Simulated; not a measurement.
**ZnS (NiAs type): testing the settings of Wannier runs**

Which of these Wannier inputs for ZnS (NiAs type) end well? Each is run as it stands.

Program: an electronic-structure code. Level of theory: plane waves, PAW; the settings change from run to run, as each input shows. These are calculated values, not measurements.

3 further runs of the same task are left out: 3 that didn't finish.

## (1) Starting point

It takes space group P6_3/mmc (No. 194, hexagonal). Conventional cell: a = 3.590 Å, b = 3.590 Å, c = 5.880 Å, α = 90.00°, β = 90.00°, γ = 120.00°. Zn (site symmetry -3m) has 6 S at 2.54 Å as nearest neighbours. S (site symmetry -6m2) is surrounded by 6 Zn at 2.54 Å.

As a file:

```cif
data_structure
_symmetry_space_group_name_H-M 'P6_3/mmc'
_symmetry_Int_Tables_number 194
_cell_length_a 3.5896
_cell_length_b 3.5896
_cell_length_c 5.8800
_cell_angle_alpha 90.000
_cell_angle_beta 90.000
_cell_angle_gamma 120.000
_cell_volume 65.61
loop_
_atom_site_label
_atom_site_type_symbol
_atom_site_symmetry_multiplicity
_atom_site_Wyckoff_symbol
_atom_site_fract_x
_atom_site_fract_y
_atom_site_fract_z
_atom_site_occupancy
Zn1 Zn 2 a 0.00000 0.00000 0.00000 1
S1 S 2 c 0.33333 0.66667 0.25000 1
```

The cell was relaxed beforehand with r2SCAN; those runs aren't shown.

## (2) Try 1

input.yaml reads:

```yaml
crystal:
  lattice:
    - [3.5895904813, 0.0, 0.0]
    - [-1.7947952406, 3.108676546, 0.0]
    - [0.0, 0.0, 5.879997321]
  atoms:
    - { symbol: Zn, position: [0.0, 0.0, 0.0] }
    - { symbol: Zn, position: [0.0, 0.0, 0.5] }
    - { symbol: S, position: [0.3333333333, 0.6666666667, 0.25] }
    - { symbol: S, position: [0.6666666667, 0.3333333333, 0.75] }
kpoints:
  mp_grid: { grid: [6, 6, 4] }
  band_path:
    path:
      - [[0.0, 0.0, 0.0], [0.5, 4.701484580513e-17, 0.0], [0.3333333333333, 0.3333333333333, 0.0], [0.0, 0.0, 0.0], [0.0, 0.0, 0.5], [0.5, 4.701484580513e-17, 0.5], [0.3333333333333, 0.3333333333333, 0.5], [0.0, 0.0, 0.5]]
      - [[0.5, 4.701484580513e-17, 0.5], [0.5, 4.701484580513e-17, 0.0]]
      - [[0.3333333333333, 0.3333333333333, 0.5], [0.3333333333333, 0.3333333333333, 0.0]]
    npoints: 10
hamiltonian:
  xc: pbe
scf:
  occupations: { method: fixed }
  n_extra_bands: 16
output:
  forces: false
  stress: false
  eigenvalues: true
  wannier:
    kmesh: [6, 6, 4]
    projections: [{ species: Zn, l: d, shell: 3 }, { species: S, l: p, shell: 3 }]
    minimise: true
    write_hr: true
    conv_tol: 1.0e-08
    max_iter: 3000
    disentanglement: { window: [-1.62, 17.75], frozen_window: [2.38, 9.75] }
```

On the command line:

```
$ dft run input.yaml --threads 4 --pin off --max-ram 3686MiB --backend cpu --events-out ev --progress --plain --runs-dir out
```

Standard output:

```text
Warning: RAYON_NUM_THREADS=4 ignored (pool sized by the plan → 4); use --threads N
scf.n_extra_bands = 16 over 18 filled bands (N_el = 36.0): the run solves 34 bands
Engine: dft, aarch64-unknown-linux-gnu
Pseudopotentials: kind: paw
Pseudopotential: Zn, paw, valence charge 12, recommended cutoff 420 eV (normal), Zn.paw
Pseudopotential: S, paw, valence charge 6, recommended cutoff 420 eV (normal), S.paw
Functional definition: PBE
  parameter kappa = 0.804
  parameter beta = 0.06672455060314922
  exchange = pbe_x(kappa = kappa, mu = beta*pi^2/3)
  correlation = pbe_c(beta = beta)
Crystal: 4 atoms, lattice volume = 65.614 Å³
Basis set: ecut = 420 eV, 1285 PW (Γ)
Bands: 34, of which v1, the nominal top of the filled ones, is band 18 counted from 1 (17 counted from 0)
Symmetry: 24 space group operations
Space group: P63/mmc (ITA 194), of the structure as read, at distance tolerance 4.0e-5 Å
k-points: 21 of 144
Non-local potential: Zn, projectors of the file, l = 0: 2, l = 1: 2, l = 2: 3, l = 3: 1
Non-local potential: S, projectors of the file, l = 0: 2, l = 1: 2, l = 2: 2
PAW form: soft (Blöchl's): semilocal exchange-correlation on the pseudo side does not see the compensation charge
PAW one-centre angular grid: Zn, 590 points (default); XC on 64 Gauss nodes
PAW one-centre angular grid: S, 110 points (default); XC on 64 Gauss nodes
Initial density: superposition of atomic densities (neutral atoms: chi_scale 0, normalization atom), corrected by the library's trained network
Initial wavefunctions: pseudopotential atomic-orbital guess
Functional: x = pbe(κ = 0.804, μ = 0.2195149727645171), c = pbe(β = 0.06672455060314922)
SCF iter   1: F=—  HF=-8444.087948 eV  |F-HF|=—  |Δ(HF+E_count)|=         —  Δρ=2.70e-3  dr2=7.13e-3  ethr=1.77e-3  ⟨swp⟩=5.0  Hψ=2702  notcnv=0  defer=290
preconditioner: auto → Resta (q_TF=auto, 2.469 Å⁻¹)  ε∞=3.9  [insulator: Δε(μ)=0.423 eV  Ē_g=16.146 eV  n_scr=22 (ndim 8)  ℏωp=27.5 eV  f_vac=0.000  ε∞_Penn≈3.9]
SCF iter   2: F=—  HF=-8444.086576 eV  |F-HF|=—  |Δ(HF+E_count)|=   1.37e-3  Δρ=1.13e-3  dr2=7.11e-4  ethr=1.98e-5  ⟨swp⟩=2.7  Hψ=1256  notcnv=0  defer=294
SCF iter   3: F=—  HF=-8444.086508 eV  |F-HF|=—  |Δ(HF+E_count)|=   6.84e-5  Δρ=5.39e-4  dr2=2.26e-4  ethr=1.97e-6  ⟨swp⟩=2.0  Hψ=882  notcnv=0  defer=294
SCF iter   4: F=—  HF=-8444.086466 eV  |F-HF|=—  |Δ(HF+E_count)|=   4.19e-5  Δρ=2.30e-4  dr2=2.82e-5  ethr=6.27e-7  ⟨swp⟩=2.0  Hψ=841  notcnv=0  defer=244
SCF iter   5: F=—  HF=-8444.086465 eV  |F-HF|=—  |Δ(HF+E_count)|=   7.80e-7  Δρ=5.99e-5  dr2=1.75e-6  ethr=7.84e-8  ⟨swp⟩=2.0  Hψ=870  notcnv=0  defer=198
SCF iter   6: F=-8444.086465 eV  HF=-8444.086465 eV  |F-HF|=1.10e-8  |Δ(HF+E_count)|=   4.39e-7  Δρ=8.83e-6  dr2=6.25e-8  ethr=2.78e-10  ⟨swp⟩=8.6  Hψ=4018  notcnv=0
SCF 1 converged in 6 iterations: F = -8444.086465 eV  dr2 = 6.25e-8
NSCF: frozen V_eff on 93 k-points
NSCF: frozen V_eff on 25 k-points
the Wannier pass solved 25 of the 144 points of its mesh, and has the states at the others by symmetry: states obtained by the crystal's operations at points that were solved too leave a residual of 2.64e-13 eV (read by the count's bands and the next), within 5.56e-6 eV
SCF converged after 6 iterations
Free energy (F): -8444.086465 eV
Harris-Foulkes:  -8444.086465 eV  (|F-HF|=1.10e-8)
Internal energy: -8444.086465 eV  (E = F + TS)
E sigma→0 (E₀):  -8444.086465 eV
Fermi energy:    8.380976 eV
--- Per-component energies (eV) ---
  E_band       = 91.984067
  E_kinetic    = 476.877846
  E_local      = -3665.536419  (includes V_loc(G=0)·N_el)
  E_nonlocal   = 1291.305121
  E_hartree    = 1540.893644
  E_xc         = -467.907243
  E_vxc        = -278.171658  (∫ρ·V_xc dr)
  E_paw        = -4862.571762  (= ΣΔE_a)
  E_vpaw       = -814.279321  (= ΣTr[D̂ρ^β])
  E_aug_tail   = -0.000750  (compensation charges beyond the density's cutoff)
  E_ewald      = -2757.146901
  E_smearing   = -0.000000  (= −TS)
  E_closure    = 0.000000  (closes the sum)
  Σ components = -8444.086465   (vs F -8444.086465, Δ=0.00e0)
--- Band table (eV; the first three rows and the last of 21) ---
  k-point 0: bands = ["-5.5232", "-3.8442", "1.1854", "1.6523", "1.6523", "1.7418", "2.0323", "2.0323", "2.0455", "2.0455", "2.2540", "2.2540", "3.1831", "7.6646", "7.6646", "7.7634", "8.2761", "8.2761", "9.9576", "12.0297", "14.9863", "14.9863", "16.7580", "16.9170", "17.2153", "17.2153", "18.0763", "18.0763", "18.9642", "18.9642", "19.9017", "20.4993", "21.5023", "26.3568"]
  k-point 1: bands = ["-5.3408", "-4.1887", "1.5470", "1.7111", "1.7111", "1.7892", "1.9949", "1.9949", "2.0565", "2.0565", "2.2063", "2.2063", "3.4231", "6.4260", "7.7778", "7.7778", "8.2099", "8.2099", "11.0509", "12.1467", "14.9472", "14.9472", "16.0277", "16.0277", "16.2156", "16.3462", "19.6589", "19.6589", "19.8028", "19.8028", "20.3290", "20.6885", "23.1251", "24.4003"]
  k-point 2: bands = ["-4.8367", "-4.8367", "1.8357", "1.8357", "1.8557", "1.8557", "1.8557", "1.8557", "2.1211", "2.1211", "2.1211", "2.1211", "4.5749", "4.5749", "8.0176", "8.0176", "8.0176", "8.0176", "12.0704", "12.0704", "15.1736", "15.1736", "15.1736", "15.1736", "15.7638", "15.7638", "21.0627", "21.0627", "21.1091", "21.1091", "21.1091", "21.1091", "23.2665", "23.2665"]
  k-point 20: bands = ["-3.5776", "-3.5776", "1.6798", "1.6798", "1.9064", "1.9064", "1.9338", "1.9338", "2.1425", "2.1425", "2.4593", "2.4593", "3.2600", "3.2600", "4.2422", "4.2422", "7.9842", "7.9842", "12.0879", "12.0879", "12.8619", "12.8619", "16.3308", "16.3308", "18.0673", "18.0673", "20.4575", "20.4575", "21.6595", "21.6595", "25.5692", "25.5692", "26.5454", "26.5454"]
Error: a combination of the trial orbitals is all but absent from the optimal subspace at ik = 56: its weight there is 3.6e-15 of the largest combination's or less, which the computation cannot tell from zero, so that the projections give no starting gauge (the trial orbitals are those of output.wannier.projections, and ik = 56 is k-point 57 of the .win and .amn files); move output.wannier.disentanglement.frozen_window, whose bands are always kept in the subspace
```

Wall time 6.7 s (4 threads of Arm Neoverse N1, shared host); peak memory 0.39 GiB.

**Diagnosis.** The run stopped with an error. Some combination of the trial orbitals has almost no weight, at one k point, in the states chosen from the window. Fix: choose trial orbitals that match the bands, or move the windows as the message advises.

## (3) Try 2

input.yaml: that of step 2 with these lines changed.

```diff
@@ -19,3 +19,3 @@
 hamiltonian:
-  xc: pbe
+  xc: r2scan
 scf:
@@ -34,2 +34,6 @@
     max_iter: 3000
-    disentanglement: { window: [-1.62, 17.75], frozen_window: [2.38, 9.75] }
+    disentanglement: { window: [-1.87, 17.95], frozen_window: [2.13, 9.95] }
+  write_density: true
+  write_potential: true
+  elf: true
+  volumetric_format: npy
```

On the command line:

```
$ dft run input.yaml --threads 4 --pin off --max-ram 3686MiB --backend cpu --events-out ev --progress --plain --runs-dir out
```

Standard output:

```text
Warning: RAYON_NUM_THREADS=4 ignored (pool sized by the plan → 4); use --threads N
scf.n_extra_bands = 16 over 18 filled bands (N_el = 36.0): the run solves 34 bands
[... 2 set-up lines as earlier in the session ...]
Pseudopotential: Zn, paw, valence charge 12, recommended cutoff 500 eV (meta_gga), Zn.paw
Pseudopotential: S, paw, valence charge 6, recommended cutoff 500 eV (meta_gga), S.paw
Functional definition: r2SCAN
  parameter k0 = 0.174
  parameter k1 = 0.065
  parameter a1 = 4.9479
  exchange = r2scan_x(k0 = k0, k1 = k1, a1 = a1)
  correlation = r2scan_c
Crystal: 4 atoms, lattice volume = 65.614 Å³
Basis set: ecut = 500 eV, 1713 PW (Γ), exchange–correlation on 108×108×180 points (64 copies of the dense FFT grid, shifted against one another)
Bands: 34, of which v1, the nominal top of the filled ones, is band 18 counted from 1 (17 counted from 0)
[... 2 set-up lines as earlier in the session ...]
k-points: 21 of 144
[... 3 set-up lines as earlier in the session ...]
PAW frozen core: Zn, regenerated for the run's functional (the file was generated under x = pbe(κ = 0.804, μ = 0.2195149727645171), c = pbe(β = 0.06672455060314922))
PAW frozen core: S, regenerated for the run's functional (the file was generated under x = pbe(κ = 0.804, μ = 0.2195149727645171), c = pbe(β = 0.06672455060314922))
PAW one-centre angular grid: Zn, 590 points (default); XC on 261 of its mesh's 2673 points in the sphere
PAW one-centre angular grid: S, 302 points (default); XC on 160 Gauss nodes
[... 2 set-up lines as earlier in the session ...]
Functional: x = r2scan, c = r2scan; τ floored in thin density (d = 2e-4 eV/Å³)
SCF iter   1: F=—  HF=-8465.531798 eV  |F-HF|=—  |Δ(HF+E_count)|=         —  Δρ=1.73e-2  dr2=8.68e-2  dr2_τ=1.16e-2  ethr=1.77e-3  ⟨swp⟩=4.6  Hψ=2682  notcnv=0  defer=289
preconditioner: auto → Resta (q_TF=auto, 2.469 Å⁻¹)  ε∞=3.6  [insulator: Δε(μ)=0.815 eV  Ē_g=17.206 eV  n_scr=22 (ndim 8)  ℏωp=27.5 eV  f_vac=0.000  ε∞_Penn≈3.6]
SCF iter   2: F=—  HF=-8465.547302 eV  |F-HF|=—  |Δ(HF+E_count)|=   1.55e-2  Δρ=4.14e-3  dr2=9.92e-3  dr2_τ=3.95e-4  ethr=2.41e-4  ⟨swp⟩=2.1  Hψ=1265  notcnv=0  defer=292
SCF iter   3: F=—  HF=-8465.545907 eV  |F-HF|=—  |Δ(HF+E_count)|=   1.39e-3  Δρ=4.20e-3  dr2=5.77e-3  dr2_τ=3.53e-5  ethr=2.76e-5  ⟨swp⟩=2.0  Hψ=892  notcnv=0  defer=294
SCF iter   4: F=—  HF=-8465.545637 eV  |F-HF|=—  |Δ(HF+E_count)|=   2.70e-4  Δρ=3.91e-4  dr2=4.95e-5  dr2_τ=2.02e-6  ethr=1.60e-5  ⟨swp⟩=3.0  Hψ=933  notcnv=0  defer=294
SCF iter   5: F=—  HF=-8465.545694 eV  |F-HF|=—  |Δ(HF+E_count)|=   5.72e-5  Δρ=1.45e-4  dr2=1.32e-5  dr2_τ=8.89e-8  ethr=1.37e-7  ⟨swp⟩=2.0  Hψ=891  notcnv=0  defer=205
SCF iter   6: F=—  HF=-8465.545695 eV  |F-HF|=—  |Δ(HF+E_count)|=   7.00e-7  Δρ=1.92e-5  dr2=2.17e-7  dr2_τ=5.97e-8  ethr=3.68e-8  ⟨swp⟩=2.1  Hψ=883  notcnv=0  defer=205
SCF iter   7: F=-8465.545695 eV  HF=-8465.545695 eV  |F-HF|=1.96e-8  |Δ(HF+E_count)|=   4.05e-8  Δρ=6.00e-6  dr2=1.42e-8  dr2_τ=3.26e-10  ethr=2.78e-10  ⟨swp⟩=9.1  Hψ=3763  notcnv=0
SCF 1 converged in 7 iterations: F = -8465.545695 eV  dr2 = 1.42e-8
NSCF: frozen V_eff on 93 k-points
NSCF: frozen V_eff on 25 k-points
the Wannier pass solved 25 of the 144 points of its mesh, and has the states at the others by symmetry: states obtained by the crystal's operations at points that were solved too leave a residual of 6.97e-13 eV (read by the count's bands and the next), within 5.56e-6 eV
SCF converged after 7 iterations
Free energy (F): -8465.545695 eV
Harris-Foulkes:  -8465.545695 eV  (|F-HF|=1.96e-8)
Internal energy: -8465.545695 eV  (E = F + TS)
E sigma→0 (E₀):  -8465.545695 eV
Fermi energy:    8.132506 eV
--- Per-component energies (eV) ---
  E_band       = 77.247866
  E_kinetic    = 475.595894
  E_local      = -3677.933309  (includes V_loc(G=0)·N_el)
  E_nonlocal   = 1299.601883
  E_hartree    = 1551.610436
  E_xc         = -430.474358
  E_vxc        = -294.193579  (∫ρ·V_xc dr)
  E_paw        = -4926.214458  (= ΣΔE_a)
  E_vpaw       = -843.042551  (= ΣTr[D̂ρ^β])
  E_aug_tail   = -0.000110  (compensation charges beyond the density's cutoff)
  E_vtau       = 14.003041  (kinetic-family band-sum trace: ∫τ·v_τ [+ j·A + Jᵃ·Aᵃ] dr)
  E_ewald      = -2757.146901
  E_core_change = -0.584771  (= ΣΔE_core)
  E_smearing   = -0.000000  (= −TS)
  E_closure    = -0.000000  (closes the sum)
  Σ components = -8465.545695   (vs F -8465.545695, Δ=0.00e0)
--- Band table (eV; the first three rows and the last of 21) ---
  k-point 0: bands = ["-6.2899", "-4.5902", "0.8161", "1.2037", "1.2037", "1.3352", "1.6170", "1.6170", "1.6220", "1.6220", "1.8278", "1.8278", "2.8103", "7.4065", "7.4065", "7.5051", "8.0227", "8.0227", "10.4061", "12.3746", "15.2874", "15.2874", "17.1789", "17.3236", "17.6287", "17.6287", "18.3627", "18.3627", "19.2741", "19.2741", "20.4345", "21.1009", "22.0669", "27.0548"]
  k-point 1: bands = ["-6.1035", "-4.9346", "1.1604", "1.2652", "1.2652", "1.3806", "1.5668", "1.5668", "1.6403", "1.6403", "1.7823", "1.7823", "3.0880", "6.2252", "7.5204", "7.5204", "7.9557", "7.9557", "11.4342", "12.5017", "15.2358", "15.2358", "16.3422", "16.3422", "16.6472", "16.7069", "20.0053", "20.0053", "20.1967", "20.1967", "20.8797", "21.2786", "23.7681", "25.0611"]
  k-point 2: bands = ["-5.5897", "-5.5897", "1.4176", "1.4176", "1.4176", "1.4176", "1.4261", "1.4261", "1.7021", "1.7021", "1.7021", "1.7021", "4.3217", "4.3217", "7.7617", "7.7617", "7.7617", "7.7617", "12.4528", "12.4528", "15.4584", "15.4584", "15.4584", "15.4584", "16.1415", "16.1415", "21.4899", "21.4899", "21.4899", "21.4899", "21.6429", "21.6429", "23.9383", "23.9383"]
  k-point 20: bands = ["-4.3151", "-4.3151", "1.2370", "1.2370", "1.4897", "1.4897", "1.5313", "1.5313", "1.7254", "1.7254", "2.0367", "2.0367", "2.9700", "2.9700", "3.9011", "3.9011", "7.7226", "7.7226", "12.3263", "12.3263", "13.1582", "13.1582", "16.7093", "16.7093", "18.4505", "18.4505", "20.9161", "20.9161", "22.4209", "22.4209", "26.2547", "26.2547", "27.3877", "27.3877"]
Error: a combination of the trial orbitals is all but absent from the optimal subspace at ik = 56: its weight there is 3.6e-15 of the largest combination's or less, which the computation cannot tell from zero, so that the projections give no starting gauge (the trial orbitals are those of output.wannier.projections, and ik = 56 is k-point 57 of the .win and .amn files); move output.wannier.disentanglement.frozen_window, whose bands are always kept in the subspace
```

Wall time 11 s (4 threads of Arm Neoverse N1, shared host); peak memory 0.53 GiB.

What is wrong: The run stopped with an error. Some combination of the trial orbitals has almost no weight, at one k point, in the states chosen from the window. Cure: choose trial orbitals that match the bands, or move the windows as the message advises.

(Continued in part 2 of 2.)
